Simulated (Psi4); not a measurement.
# WO3 (tungsten trioxide): wB97X/def2-SVPD (core potential)

What is the vertical singlet–triplet gap of WO3 (tungsten trioxide) at wB97X/def2-SVPD (core potential)? 

The results are computed with Psi4 1.11.

### Step 1. The structure to begin with

The species is WO3 (4 atoms), meant as a singlet with charge 0. As SMILES, `[O]=[W](=[O])=[O]`. Geometry: relaxed at PBE0-D4/def2-TZVP.

Bond lengths: O1–W2 1.716 Å, W2–O3 1.716 Å, W2–O4 1.716 Å. Angles: O1–W2–O3 107.5°, O1–W2–O4 107.5°, O3–W2–O4 107.5°.

### Step 2. A single-point energy at wB97X/def2-SVPD (core potential)

Input file input.dat:

```
memory 1600 mb

molecule molecule1 {
  0 1
  O
  W 1 1.715504
  O 2 1.715513 1 107.4768
  O 2 1.715576 1 107.47451 3 -115.41534
  symmetry c1
  no_reorient
  no_com
}

set puream true
set e_convergence 1e-09
set d_convergence 1e-08
set scf_type pk
set dft_radial_points 99
set dft_spherical_points 590

E, wfn = energy("wb97x/def2-SVPD", return_wfn=True)
```

Run with:

```
$ psi4 -i input.dat -o output.dat -n 1
```

output.dat:

```text
[...]
    !!!  WARNING: ECP capability is in beta. Please check occupations closely.  !!!
[...]
  Running in c1 symmetry.
[...]
  Nuclear repulsion =  140.368912315718376
[...]
  Multiplicity = 1
[...]
  Nalpha       = 19
  Nbeta        = 19
[...]
    Number of basis functions: 104
[...]
   @RKS iter   1:  -291.50818573924494   -4.71033e-01   1.51702e-02 DIIS/ADIIS
[...]
   @RKS iter  18:  -292.60382348446649    6.25278e-13   3.53357e-09 DIIS
[...]
    Orbital Energies [Eh]
    ---------------------
    Doubly Occupied:
       1A    -19.232636     2A    -19.232634     3A    -19.232623
       4A     -3.217179     5A     -1.872561     6A     -1.872552
       7A     -1.868251     8A     -1.056057     9A     -1.033508
      10A     -1.033498    11A     -0.553160    12A     -0.553155
      13A     -0.528325    14A     -0.524286    15A     -0.524268
      16A     -0.456542    17A     -0.428556    18A     -0.428553
      19A     -0.420294
[...]
  @RKS Final Energy:  -292.60382348446649
   => Energetics <=
    Nuclear Repulsion Energy =            140.3689123157183758
    One-Electron Energy =                -702.5169655333731953
    Two-Electron Energy =                 292.7666469194675756
    DFT Exchange-Correlation Energy =     -23.2224171862792659
    Empirical Dispersion Energy =           0.0000000000000000
    VV10 Nonlocal Energy =                  0.0000000000000000
    Total Energy =                       -292.6038234844664885
[...]
 Multipole Moments:
 ------------------------------------------------------------------------------------
     Multipole            Electronic (a.u.)      Nuclear  (a.u.)        Total (a.u.)
 ------------------------------------------------------------------------------------
 L = 1.  Multiply by 2.5417464519 to convert [e a0] to [Debye]
 Dipole X            :         16.8644366          -15.0251265            1.8393101
 Dipole Y            :         10.6571000           -9.4948555            1.1622445
 Dipole Z            :          7.8174745           -6.9649381            0.8525363
 Magnitude           :                                                    2.3368124
[...]
```

Run time: 14 s. Hardware: 1 thread of Intel Xeon 6975P-C (Granite Rapids), shared host; peak memory 0.74 GiB.

### Step 3. The triplet at the same level

Input file o3w_ase.py:

```python
import numpy as np
from ase.calculators.psi4 import Psi4
from ase import Atoms

mol = Atoms(['O', 'W', 'O', 'O'], positions=[
    [-0.237500, 0.265200, 1.555000],
    [-0.366400, -0.283700, -0.065200],
    [1.071700, -1.143300, -0.433900],
    [-0.412200, 1.101500, -1.076300],
])
calc = Psi4(atoms=mol, method='wb97x', basis='def2-SVPD', memory='1600MB', num_threads=1, charge=0, multiplicity=3, label='psi4-calc', reference='uks')
calc.psi4.set_options({'puream': True, 'e_convergence': 1e-09, 'd_convergence': 1e-08, 'scf_type': 'pk', 'dft_radial_points': 99, 'dft_spherical_points': 590, 'maxiter': 100})
mol.calc = calc

print(f'energy: {mol.get_potential_energy():.6f} eV')
```

Run with:

```
$ python o3w_ase.py
```

psi4-calc.dat:

```text
[...]
    !!!  WARNING: ECP capability is in beta. Please check occupations closely.  !!!
[...]
  Running in c1 symmetry.
[...]
  Nuclear repulsion =  140.368928856597250
[...]
  Multiplicity = 3
[...]
  Nalpha       = 20
  Nbeta        = 18
[...]
    Number of basis functions: 104
[...]
   @UKS iter   1:  -291.82119948363157   -6.47465e-01   1.17914e-02 DIIS/ADIIS
[...]
   @UKS iter  40:  -292.52069800411732   -3.90514e-11   8.21265e-09 DIIS
[...]
   @S^2 Observed:                2.043565477E+00
[...]
    Orbital Energies [Eh]
    ---------------------
    Alpha Occupied:
       1A    -19.304651     2A    -19.304517     3A    -19.231252
       4A     -3.208742     5A     -1.876385     6A     -1.868084
       7A     -1.853742     8A     -1.127303     9A     -1.109115
      10A     -1.037500    11A     -0.626405    12A     -0.591549
      13A     -0.569779    14A     -0.563864    15A     -0.552881
      16A     -0.537598    17A     -0.485609    18A     -0.462828
      19A     -0.448900    20A     -0.340339
    Alpha Virtual:
      21A     -0.003317    22A      0.004279    23A      0.043336
      24A      0.067740    25A      0.078354    26A      0.090017
[...]
  @UKS Final Energy:  -292.52069800411732
   => Energetics <=
    Nuclear Repulsion Energy =            140.3689288565972504
    One-Electron Energy =                -701.5565789553568266
    Two-Electron Energy =                 291.8608816606682694
    DFT Exchange-Correlation Energy =     -23.1939295660260143
    Empirical Dispersion Energy =           0.0000000000000000
    VV10 Nonlocal Energy =                  0.0000000000000000
    Total Energy =                       -292.5206980041173210
[...]
 Multipole Moments:
 ------------------------------------------------------------------------------------
     Multipole            Electronic (a.u.)      Nuclear  (a.u.)        Total (a.u.)
 ------------------------------------------------------------------------------------
 L = 1.  Multiply by 2.5417464519 to convert [e a0] to [Debye]
 Dipole X            :        -16.6028417           15.4639477           -1.1388941
 Dipole Y            :        -11.0761054           10.9229633           -0.1531421
 Dipole Z            :         -2.4178050            2.4438161            0.0260111
 Magnitude           :                                                    1.1494385
[...]
```

On the terminal:

```text
energy: -7959.893634 eV
```

Wall time 44 s (1 thread of Intel Xeon 6975P-C (Granite Rapids), shared host); peak memory 0.77 GiB.

### Step 4. Results

Level: wB97X/def2-SVPD (core potential).

| quantity | value |
| --- | --- |
| singlet: total energy | -292.60382 Eh |
| singlet: dipole moment | 5.94 D |
| singlet: HOMO energy | -11.44 eV |
| singlet: LUMO energy | -2.87 eV |
| singlet: HOMO–LUMO gap | 8.57 eV |
| triplet: total energy | -292.52070 Eh |
| triplet: dipole moment | 2.92 D |
| triplet: HOMO energy (highest over α and β) | -9.26 eV |
| triplet: LUMO energy (lowest over α and β) | -5.11 eV |
| triplet: ⟨S²⟩ | 2.044 |
| vertical energy of the triplet above the singlet | 2.262 eV |

**Reading.** At this shape the triplet lies 2.26 eV (218 kJ/mol) above the singlet.
